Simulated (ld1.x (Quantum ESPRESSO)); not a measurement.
# A PAW potential for Nd, from input to tests, part 2 of 2

Task: generate the file, and judge it by its errors in other configurations, its logarithmic derivatives, its ghosts and its cutoff.

ld1.x (Quantum ESPRESSO) 7.5; PBE, scalar-relativistic. Earlier steps stand in the parts before.

**3. Transferability test**

File Nd.test.in:

```
 &input
   title='Nd', zed=60., rel=1, dft='PBE', iswitch=2,
   config='[Xe] 4f4 5d0 6s2 6p0'
 /
 &test
   file_pseudo='Nd.UPF', nconf=8,
   configts(1)='4d10 4f4 5s2 5p6 5d0 6s2 6p0',
   configts(2)='4d10 4f4 5s2 5p6 5d0 6s1 6p0',
   configts(3)='4d10 4f4 5s2 5p6 5d0 6s0 6p0',
   configts(4)='4d10 4f3 5s2 5p6 5d0 6s0 6p0',
   configts(5)='4d10 4f4 5s1 5p6 5d0 6s2 6p0',
   configts(6)='4d10 4f4 5s2 5p5 5d0 6s2 6p0',
   configts(7)='4d10 4f3 5s2 5p6 5d1 6s2 6p0',
   configts(8)='4d10 4f5 5s2 5p6 5d0 6s0 6p0'
 /
```

Launch:

```
$ ld1.x < Nd.test.in > Nd.test.out
```

Nd.test.out, the pseudopotential blocks, each with the warnings that came before it:

```text
     ---------------------- Testing the pseudopotential ----------------------

     Nd
     scalar relativistic calculation

     atomic number is 60.00   valence charge is 24.00
     dft =SLA  PW   PBX  PBC   lsd =0 sic =0 latt =0  beta=0.20 tr2=1.0E-14
     mesh =1257 r(mesh) = 100.04854 xmin = -7.00 dx = 0.01250

     n l     nl             e AE (Ry)        e PS (Ry)    De AE-PS (Ry)
     3 2     4D   1(10.00)       -8.57537       -8.57549        0.00012
     4 3     4F   1( 4.00)       -0.12871       -0.12879        0.00008
     1 0     5S   1( 2.00)       -2.97396       -2.97404        0.00008
     2 1     5P   1( 6.00)       -1.62347       -1.62355        0.00007
     4 2     5D   1( 0.00)       -0.14092       -0.14094        0.00002
     2 0     6S   1( 2.00)       -0.25737       -0.25740        0.00003
     3 1     6P   1( 0.00)       -0.09054       -0.09057        0.00003

     eps = 9.0E-15  iter = 12

     Etot =  -19247.976098 Ry,   -9623.988049 Ha, -261882.056035 eV
     Etotps =  -908.118641 Ry,    -454.059321 Ha,  -12355.583549 eV

     Ekin =     784.670745 Ry,     392.335372 Ha,   10675.989353 eV
     Encl =   -1678.129348 Ry,    -839.064674 Ha,  -22832.112930 eV
     Ehrt =     429.596570 Ry,     214.798285 Ha,    5844.959103 eV
     Ecxc =    -444.256608 Ry,    -222.128304 Ha,   -6044.419075 eV

     ---------------------- End of pseudopotential test ----------------------

     ---------------------- Testing the pseudopotential ----------------------

     Nd
     [...]
     n l     nl             e AE (Ry)        e PS (Ry)    De AE-PS (Ry)
     3 2     4D   1(10.00)       -9.00818       -9.00826        0.00007
     4 3     4F   1( 4.00)       -0.56207       -0.56231        0.00024
     1 0     5S   1( 2.00)       -3.41257       -3.41298        0.00041
     2 1     5P   1( 6.00)       -2.06109       -2.06145        0.00036
     4 2     5D   1( 0.00)       -0.53759       -0.53767        0.00008
     2 0     6S   1( 1.00)       -0.60255       -0.60259        0.00004
     3 1     6P   1( 0.00)       -0.38499       -0.38910        0.00410

     eps = 8.2E-15  iter = 10

     Etot =  -19247.549946 Ry,   -9623.774973 Ha, -261876.257938 eV
     Etotps =  -907.692296 Ry,    -453.846148 Ha,  -12349.782831 eV
     dEtot_ae =       0.426152 Ry
     dEtot_ps =       0.426345 Ry,   Delta E=      -0.000193 Ry

     [...]
     ---------------------- End of pseudopotential test ----------------------

     Warning: n=3, l=1 expected 1 nodes, found 2
     ---------------------- Testing the pseudopotential ----------------------

     Nd
     [...]
     n l     nl             e AE (Ry)        e PS (Ry)    De AE-PS (Ry)
     3 2     4D   1(10.00)       -9.51845       -9.52651        0.00806  !
     4 3     4F   1( 4.00)       -1.07123       -1.07791        0.00668  !
     1 0     5S   1( 2.00)       -3.92700       -3.93192        0.00491
     2 1     5P   1( 6.00)       -2.57111       -2.57488        0.00377
     4 2     5D   1( 0.00)       -0.99726       -0.99913        0.00187
     2 0     6S   1( 0.00)       -0.98448       -0.98510        0.00062
     3 1     6P   1( 0.00)       -0.70745       -0.86013        0.15268  !

     eps = 7.3E-15  iter = 15

     Etot =  -19246.757139 Ry,   -9623.378569 Ha, -261865.471244 eV
     Etotps =  -906.898970 Ry,    -453.449485 Ha,  -12338.989082 eV
     dEtot_ae =       1.218960 Ry
     dEtot_ps =       1.219671 Ry,   Delta E=      -0.000711 Ry

     [...]
     ---------------------- End of pseudopotential test ----------------------

     BEWARE! Errors in PS-KS equations
     Warning: n=1, l=0 expected 0 nodes, found 2
     Warning: n=2, l=0 expected 1 nodes, found 4
     Warning: n=2, l=1 expected 0 nodes, found 2
     ---------------------- Testing the pseudopotential ----------------------

     Nd
     [...]
     n l     nl             e AE (Ry)        e PS (Ry)    De AE-PS (Ry)
     3 2     4D   1(10.00)      -10.81572       -0.24266      -10.57306  !
     4 3     4F   1( 3.00)       -2.26253       -0.00109       -2.26144  !
     1 0     5S   1( 2.00)       -4.95712       -0.18340       -4.77371  !
     2 1     5P   1( 6.00)       -3.53154       -0.11524       -3.41630  !
     4 2     5D   1( 0.00)       -1.77290       -1.77290        0.00000
     2 0     6S   1( 0.00)       -1.56798       -1.56798        0.00000
     3 1     6P   1( 0.00)       -1.21126       -1.21126        0.00000

     eps = 9.1E-15  iter = 39

     Etot =  -19245.107187 Ry,   -9622.553593 Ha, -261843.022501 eV
     Etotps =  -387.200020 Ry,    -193.600010 Ha,   -5268.124644 eV
     dEtot_ae =       2.868912 Ry
     dEtot_ps =     520.918621 Ry,   Delta E=    -518.049710 Ry

     [...]
     ---------------------- End of pseudopotential test ----------------------

     ---------------------- Testing the pseudopotential ----------------------

     Nd
     [...]
     n l     nl             e AE (Ry)        e PS (Ry)    De AE-PS (Ry)
     3 2     4D   1(10.00)       -9.43183       -9.53619        0.10435  !
     4 3     4F   1( 4.00)       -0.95437       -1.03724        0.08287  !
     1 0     5S   1( 1.00)       -3.77188       -3.82334        0.05147  !
     2 1     5P   1( 6.00)       -2.38039       -2.41514        0.03475  !
     4 2     5D   1( 0.00)       -0.73592       -0.75544        0.01952  !
     2 0     6S   1( 2.00)       -0.71148       -0.71502        0.00354
     3 1     6P   1( 0.00)       -0.45616       -0.45616        0.00000

     eps = 3.9E-15  iter = 17

     Etot =  -19244.616987 Ry,   -9622.308493 Ha, -261836.352992 eV
     Etotps =  -904.734963 Ry,    -452.367481 Ha,  -12309.546264 eV
     dEtot_ae =       3.359112 Ry
     dEtot_ps =       3.383678 Ry,   Delta E=      -0.024566 Ry

     [...]
     ---------------------- End of pseudopotential test ----------------------

     ---------------------- Testing the pseudopotential ----------------------

     Nd
     [...]
     n l     nl             e AE (Ry)        e PS (Ry)    De AE-PS (Ry)
     3 2     4D   1(10.00)       -9.35688       -9.41071        0.05382  !
     4 3     4F   1( 4.00)       -0.89200       -0.93649        0.04448  !
     1 0     5S   1( 2.00)       -3.72766       -3.75750        0.02984  !
     2 1     5P   1( 5.00)       -2.34440       -2.36416        0.01976  !
     4 2     5D   1( 0.00)       -0.71963       -0.73033        0.01070  !
     2 0     6S   1( 2.00)       -0.70827       -0.71021        0.00195
     3 1     6P   1( 0.00)       -0.45519       -0.45519        0.00000

     eps = 6.0E-15  iter = 19

     Etot =  -19246.004094 Ry,   -9623.002047 Ha, -261855.225547 eV
     Etotps =  -906.135456 Ry,    -453.067728 Ha,  -12328.600945 eV
     dEtot_ae =       1.972004 Ry
     dEtot_ps =       1.983185 Ry,   Delta E=      -0.011180 Ry

     [...]
     ---------------------- End of pseudopotential test ----------------------
```

3 tests gave no usable energy difference (4d10 4f3 5s2 5p6 5d0 6s0 6p0; 4d10 4f3 5s2 5p6 5d1 6s2 6p0; 4d10 4f5 5s2 5p6 5d0 6s0 6p0); the test run stopped with "negative rho".

Energies count from the reference configuration 4d10 4f4 5s2 5p6 5d0 6s2 6p0; the error is all-electron less pseudo. A star marks tests that logged a warning.

| valence configuration | charge | ΔE all-electron (eV) | error AE − PS (meV) |
| --- | --- | --- | --- |
| 4d10 4f4 5s2 5p6 5d0 6s1 6p0 | +1 | 5.798 | -2.6 |
| 4d10 4f4 5s2 5p6 5d0 6s0 6p0 * | +2 | 16.585 | -9.7 |
| 4d10 4f4 5s1 5p6 5d0 6s2 6p0 | +1 | 45.703 | -334 |
| 4d10 4f4 5s2 5p5 5d0 6s2 6p0 | +1 | 26.830 | -152 |

**4. Logarithmic derivatives**

Taken from the files of the generation run. The phase is arctan(r·u′/u) with u = r·R, unwrapped, with energies in Ry. A pole is an energy at which the radial function vanishes at the test radius. The pseudo phase is shifted by a multiple of π to meet the all-electron one at the reference energy. Levels narrower than the energy grid can be missing from the poles. Where the grid stepped over a known ghost or core level, its pole and its step of π were put in at the level's energy. Left out: p, where the overlap operator is not positive , so their phases aren't trusted. The last column is the largest difference on the grid between −1 and +1 Ry.

```tsv
channel	radius (bohr)	reference (Ry)	poles AE	poles PS	window around the reference with phases within 0.05 rad (Ry)	largest difference near zero (rad)
s	3.32	-0.26	-2.94, 1.80	-8.83, -2.94, 1.79	-8.8 to 4.2	0.000
d	3.32	-0.14	0.44, 4.73	0.44, 4.77	the whole range	0.000
f	3.32	-0.13	-0.09, 2.75	-0.09, 2.75	the whole range	0.000
```

Phases (rad) along the scan:

| E (Ry) | f AE | f PS | d AE | d PS |
| --- | --- | --- | --- | --- |
| -11.00 | 1.482 | 1.482 | 1.479 | 1.479 |
| -10.52 | 1.480 | 1.480 | 1.477 | 1.477 |
| -10.04 | 1.478 | 1.478 | 1.475 | 1.475 |
| -9.56 | 1.476 | 1.476 | 1.473 | 1.473 |
| -9.08 | 1.473 | 1.473 | 1.470 | 1.470 |
| -8.60 | 1.471 | 1.471 | 1.467 | 1.467 |
| -8.12 | 1.468 | 1.468 | 1.464 | 1.464 |
| -7.64 | 1.465 | 1.465 | 1.461 | 1.461 |
| -7.16 | 1.462 | 1.462 | 1.457 | 1.457 |
| -6.68 | 1.458 | 1.458 | 1.453 | 1.453 |
| -6.20 | 1.454 | 1.454 | 1.448 | 1.448 |
| -5.72 | 1.450 | 1.450 | 1.443 | 1.443 |
| -5.24 | 1.445 | 1.445 | 1.437 | 1.437 |
| -4.76 | 1.439 | 1.439 | 1.430 | 1.430 |
| -4.28 | 1.433 | 1.433 | 1.422 | 1.422 |
| -3.80 | 1.425 | 1.425 | 1.413 | 1.413 |
| -3.32 | 1.417 | 1.417 | 1.401 | 1.401 |
| -2.84 | 1.406 | 1.406 | 1.386 | 1.386 |
| -2.36 | 1.393 | 1.393 | 1.366 | 1.366 |
| -1.88 | 1.376 | 1.376 | 1.337 | 1.337 |
| -1.40 | 1.353 | 1.353 | 1.289 | 1.289 |
| -0.92 | 1.317 | 1.317 | 1.190 | 1.190 |
| -0.44 | 1.240 | 1.240 | 0.792 | 0.792 |
| 0.04 | -1.817 | -1.817 | -1.224 | -1.224 |
| 0.52 | -2.028 | -2.028 | -1.602 | -1.602 |
| 1.00 | -2.525 | -2.525 | -1.742 | -1.742 |
| 1.48 | -3.978 | -3.978 | -1.900 | -1.899 |
| 1.96 | -4.491 | -4.491 | -2.307 | -2.300 |
| 2.44 | -4.650 | -4.650 | -3.747 | -3.727 |
| 2.92 | -4.740 | -4.740 | -4.379 | -4.373 |
| 3.40 | -4.818 | -4.818 | -4.551 | -4.547 |
| 3.88 | -4.921 | -4.922 | -4.631 | -4.628 |
| 4.36 | -5.168 | -5.169 | -4.682 | -4.679 |
| 4.84 | -6.503 | -6.507 | -4.721 | -4.718 |

**5. Cutoff and ghost test in a Bessel basis**

A separate test, outside the generator: the pseudo-atom's Hamiltonian at the reference potential is diagonalised in spherical Bessel functions j_l(qr) that vanish at 20 bohr, with q² up to the cutoff.

No cutoffs are read. The overlap operator is not positive in p (lowest eigenvalue -0.678), so the test is not defined there. Ghost test: ghost state, bound below the all-electron valence or empty levels of the same l: s at -120.1 eV (p not tested).

**6. Summary of results**

The summary covers parts 1 to 2.

| quantity | value |
| --- | --- |
| cutoffs | not determined |
| bound ghosts | s at -120.12 eV |
| largest test error (AE − PS) | -334 meV, for 4d10 4f4 5s1 5p6 5d0 6s2 6p0 (3 tests unsolved) |
| largest phase difference near zero energy, channels read | 0.000 rad |
| lowest eigenvalue of the overlap (Bessel basis) | -0.678 (p) |
| density cutoff estimated by the generator | 777 Ry |

**Reading.** A bound ghost (s) makes it unfit for use: electrons can fall into a state that the atom doesn't have. The overlap operator is not positive definite in p, so a plane-wave run would break down once the basis is large enough. The worst unpolarised test, 4d10 4f4 5s1 5p6 5d0 6s2 6p0, is off by 334 meV on 45.7 eV; by total energies transferability rates as poor. That test lies far up in energy; among those under 40 eV, nearer to bonding, the largest error is 152 meV. The test run broke off, so later configurations gave nothing; the verdict rests on few tests. No cutoffs are read. Near zero energy the phases of the channels with partial waves that could be evaluated agree within 0.001 rad. The pseudo curves have a pole with no partner nearby in the atom's: s at -8.83 Ry.

Timing: the run behind this took 3.4 s of wall time on one thread of Arm Neoverse V1. The machine was shared with other jobs, which can slow a run.
